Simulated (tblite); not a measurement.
**GFN1-xTB run of C4H3O (SMILES [CH2]C#CC=O)**

Aim: the electronic atomisation energy of C4H3O at GFN1-xTB, from 4 runs. 

The calculation is run with tblite 0.8.0.

17 further runs of the same task are left out: 17 set aside as unsound or not needed.

### 1 Starting point

C4H3O: 8 atoms, total charge 0, spin state doublet. As SMILES, `[CH2]C#CC=O`. Geometry: relaxed at GFN2-xTB.

Bond lengths: C1–C2 1.338 Å, C2–C3 1.233 Å, C3–C4 1.408 Å, C4–O5 1.213 Å, C1–H6 1.077 Å, C1–H7 1.076 Å, C4–H8 1.110 Å. Angles: C1–C2–C3 178.8°, C2–C3–C4 178.5°, C3–C4–O5 125.4°, C2–C1–H6 121.0°, C2–C1–H7 120.6°, C3–C4–H8 113.2°, O5–C4–H8 121.4°, H6–C1–H7 118.3°.

### 2 Energy and forces at GFN1-xTB

File start.xyz:

```xyz
8

C      0.159580     1.769050     0.886200
C      0.042790     0.578550     0.286710
C     -0.038780    -0.520860    -0.265000
C     -0.167280    -1.776770    -0.888020
O     -1.187780    -2.429790    -0.948680
H      1.119210     2.245200     0.992690
H     -0.707390     2.274760     1.274890
H      0.779650    -2.140150    -1.338790
```

File xtb_job.py:

```python
import json
import numpy as np
from ase.io import read
from tblite.ase import TBLite
from ase.units import kJ, mol as mol_
from ase.units import Debye

mol = read("start.xyz")
start = mol.get_positions()

mol.calc = TBLite(
    method="GFN1-xTB",
    charge=0,
    multiplicity=2,
    accuracy=0.1,
    spin_polarization=1.0,
)
print(f"Potential energy: {mol.get_potential_energy() / (kJ / mol_):.6f} kJ/mol")
print(f"Dipole: {np.linalg.norm(mol.get_dipole_moment()) / Debye:.4f} D")
for a, q in zip(mol, mol.get_charges()):
    print(f"{a.symbol}{a.index + 1} {q:+.4f}")
print("Forces (eV/angstrom):")
for a, F in zip(mol, mol.get_forces()):
    print(f"{a.symbol:<2} {F[0]:11.6f} {F[1]:11.6f} {F[2]:11.6f}")
json.dump(dict(energy=mol.get_potential_energy(), forces=mol.get_forces().tolist(), dipole=mol.get_dipole_moment().tolist(), charges=mol.get_charges().tolist(),
               symbols=mol.get_chemical_symbols(), start=start.tolist(), final=mol.positions.tolist()), open("results.json", "w"))
```

Run with:

```console
$ python xtb_job.py
```

The program printed:

```text
------------------------------------------------------------
  cycle        total energy    energy error   density error
------------------------------------------------------------
      1     -14.42494606888  -1.4673528E+01   5.1434253E-01
      2     -14.62142613804  -1.9648007E-01   2.9419921E-01
      3     -14.62227511513  -8.4897709E-04   1.1846350E-01
      4     -14.62267791045  -4.0279532E-04   1.5082829E-02
      5     -14.62274888155  -7.0971096E-05   1.0708449E-02
      6     -14.62276951343  -2.0631878E-05   5.8724412E-03
      7     -14.62282440789  -5.4894464E-05   1.6457554E-03
      8     -14.62282641122  -2.0033348E-06   6.1474882E-04
      9     -14.62282660141  -1.9018386E-07   3.8919718E-04
     10     -14.62282559282   1.0085917E-06   5.9355157E-04
     11     -14.62282681148  -1.2186655E-06   2.7457978E-05
     12     -14.62282681103   4.4906123E-10   1.7683067E-05
     13     -14.62282681194  -9.0720675E-10   1.8622432E-06
------------------------------------------------------------

 total:                                   0.005 sec
Potential energy: -38392.226512 kJ/mol
Dipole: 5.0366 D
C1 -0.0256
C2 +0.0181
C3 -0.0488
C4 +0.3910
O5 -0.4757
H6 +0.0596
H7 +0.0638
H8 +0.0176
Forces (eV/angstrom):
C     0.026415    0.318468    0.153828
C    -0.016547   -0.525857   -0.263832
C    -0.037349    0.490446    0.266169
C    -0.202701   -0.720101   -0.318836
O     0.157217    0.161842    0.036383
H     0.112327    0.134678    0.050504
H    -0.087525    0.143264    0.089984
H     0.048163   -0.002739   -0.014200
```

It took 0.81 s on 1 thread of Intel Xeon at 2.70GHz, shared host; peak memory 0.09 GiB.

### 3 The C atom: a single-point energy at GFN1-xTB

File calc.py:

```python
import json
import numpy as np
from tblite.interface import Calculator

symbols = ["C"]
numbers = np.array([6])
positions = np.array([  # bohr
    [0.000000, 0.000000, 0.000000],
])

calculator = Calculator("GFN1-xTB", numbers, positions, charge=0, uhf=2)
calculator.set("accuracy", 0.1)
calculator.add("spin-polarization", 1.0)
result = calculator.singlepoint()

print(f"total energy: {result.get('energy') * 27.211386:.8f} eV")
eps = np.atleast_2d(result.get("orbital-energies")) * 27.211386
occ = np.atleast_2d(result.get("orbital-occupations"))
filled = occ.sum(axis=0) if eps.shape[0] == 1 else occ[0]
homo = np.nonzero(filled > 0.5)[0].max()
print(f"HOMO {eps[0, homo]:.4f} eV")
if homo + 1 < eps.shape[1]:
    print(f"LUMO {eps[0, homo + 1]:.4f} eV, gap {eps[0, homo + 1] - eps[0, homo]:.4f} eV")
mu = result.get("dipole") * 2.541746
print(f"Dipole moment: {np.linalg.norm(mu):.4f} D, components " + " ".join(f"{c:.4f}" for c in mu))
q = result.get("charges")
print("Charges:", " ".join(f"{s}{i + 1}={c:+.4f}" for i, (s, c) in enumerate(zip(symbols, q))))
out = {k: np.asarray(result.get(k)).tolist() for k in ("energy", "gradient", "charges", "dipole", "orbital-energies", "orbital-occupations")}
out.update(symbols=symbols, positions=(positions * 0.529177210903).tolist())
json.dump(out, open("results.json", "w"))
```

Run the same way, it converges to -1.78467 Eh (log not shown).

### 4 The H atom: the energy at GFN1-xTB

File input.xyz:

```xyz
1

H      0.000000     0.000000     0.000000
```

File calc.py:

```python
import json
import numpy as np
from tblite.interface import Calculator
from tblite.interface import symbols_to_numbers

symbols = list(map(str, np.loadtxt("input.xyz", skiprows=2, usecols=0, dtype=str, ndmin=1)))
numbers = np.array(symbols_to_numbers(symbols))
positions = np.loadtxt("input.xyz", skiprows=2, usecols=(1, 2, 3), ndmin=2) / 0.52917721

xtb = Calculator("GFN1-xTB", numbers, positions, charge=0, uhf=1)
xtb.set("verbosity", 0)
xtb.set("accuracy", 0.1)
xtb.add("spin-polarization", 1.0)
sp = xtb.singlepoint()

print(f"Total energy: {sp.get('energy') * 627.5095:.8f} kcal/mol")
eps = np.atleast_2d(sp.get("orbital-energies")) * 27.211386
occ = np.atleast_2d(sp.get("orbital-occupations"))
filled = occ.sum(axis=0) if eps.shape[0] == 1 else occ[0]
homo = np.nonzero(filled > 0.5)[0].max()
print(f"HOMO {eps[0, homo]:.4f} eV")
if homo + 1 < eps.shape[1]:
    print(f"LUMO {eps[0, homo + 1]:.4f} eV, gap {eps[0, homo + 1] - eps[0, homo]:.4f} eV")
mu = sp.get("dipole") * 2.541746
print(f"Dipole moment: {np.linalg.norm(mu):.4f} D, components " + " ".join(f"{c:.4f}" for c in mu))
q = sp.get("charges")
print("Charges:", " ".join(f"{s}{i + 1}={c:+.4f}" for i, (s, c) in enumerate(zip(symbols, q))))
out = {k: np.asarray(sp.get(k)).tolist() for k in ("energy", "gradient", "charges", "dipole", "orbital-energies", "orbital-occupations")}
out.update(symbols=symbols, positions=(positions * 0.529177210903).tolist())
json.dump(out, open("results.json", "w"))
```

Run the same way, it converges to -0.43724 Eh (log not shown).

### 5 The O atom: a single-point energy at GFN1-xTB

File script.py:

```python
import json
import numpy as np
from tblite.interface import Calculator

symbols = ["O"]
numbers = np.array([8])
positions = np.array([  # bohr
    [0.000000, 0.000000, 0.000000],
])

calc = Calculator("GFN1-xTB", numbers, positions, charge=0, uhf=2)
calc.set("verbosity", 0)
calc.set("accuracy", 0.1)
calc.add("spin-polarization", 1.0)
wfn = calc.singlepoint()

print(f"total energy: {wfn.get('energy') * 27.211386:.8f} eV")
eps = np.atleast_2d(wfn.get("orbital-energies")) * 27.211386
occ = np.atleast_2d(wfn.get("orbital-occupations"))
filled = occ.sum(axis=0) if eps.shape[0] == 1 else occ[0]
homo = np.nonzero(filled > 0.5)[0].max()
print(f"HOMO {eps[0, homo]:.4f} eV")
if homo + 1 < eps.shape[1]:
    print(f"LUMO {eps[0, homo + 1]:.4f} eV, gap {eps[0, homo + 1] - eps[0, homo]:.4f} eV")
mu = wfn.get("dipole") * 2.541746
print(f"Dipole moment: {np.linalg.norm(mu):.4f} D, components " + " ".join(f"{c:.4f}" for c in mu))
q = wfn.get("charges")
print("Charges:", " ".join(f"{s}{i + 1}={c:+.4f}" for i, (s, c) in enumerate(zip(symbols, q))))
out = {k: np.asarray(wfn.get(k)).tolist() for k in ("energy", "gradient", "charges", "dipole", "orbital-energies", "orbital-occupations")}
out.update(symbols=symbols, positions=(positions * 0.529177210903).tolist())
json.dump(out, open("results.json", "w"))
```

Run the same way, it converges to -4.40654 Eh (log not shown).

### 6 Results

At GFN1-xTB:

| quantity | value |
| --- | --- |
| molecule: total energy | -14.62283 Eh |
| molecule: dipole moment | 5.04 D |
| molecule: largest force on an atom | 0.813 eV/Å |
| C atom: total energy | -1.78467 Eh |
| C atom: dipole moment | 0.00 D |
| C atom: HOMO energy (as the program lists it) | -11.29 eV |
| C atom: largest force on an atom | 0.000 eV/Å |
| H atom: total energy | -0.43724 Eh |
| H atom: dipole moment | 0.00 D |
| H atom: HOMO energy (as the program lists it) | -12.87 eV |
| H atom: largest force on an atom | 0.000 eV/Å |
| O atom: total energy | -4.40654 Eh |
| O atom: dipole moment | 0.00 D |
| O atom: HOMO energy (as the program lists it) | -19.40 eV |
| O atom: largest force on an atom | 0.000 eV/Å |
| electronic atomisation energy | 48.052 eV |

**Reading.** Taking the molecule apart into free atoms costs 48.05 eV (1108 kcal/mol), before zero-point energy and without spin-orbit coupling. The largest force (molecule) is 0.81 eV/Å: the shape isn't a stationary point for this species at this level. Tight-binding and semi-empirical models aren't fitted to free atoms, so this value can be far from the true one.
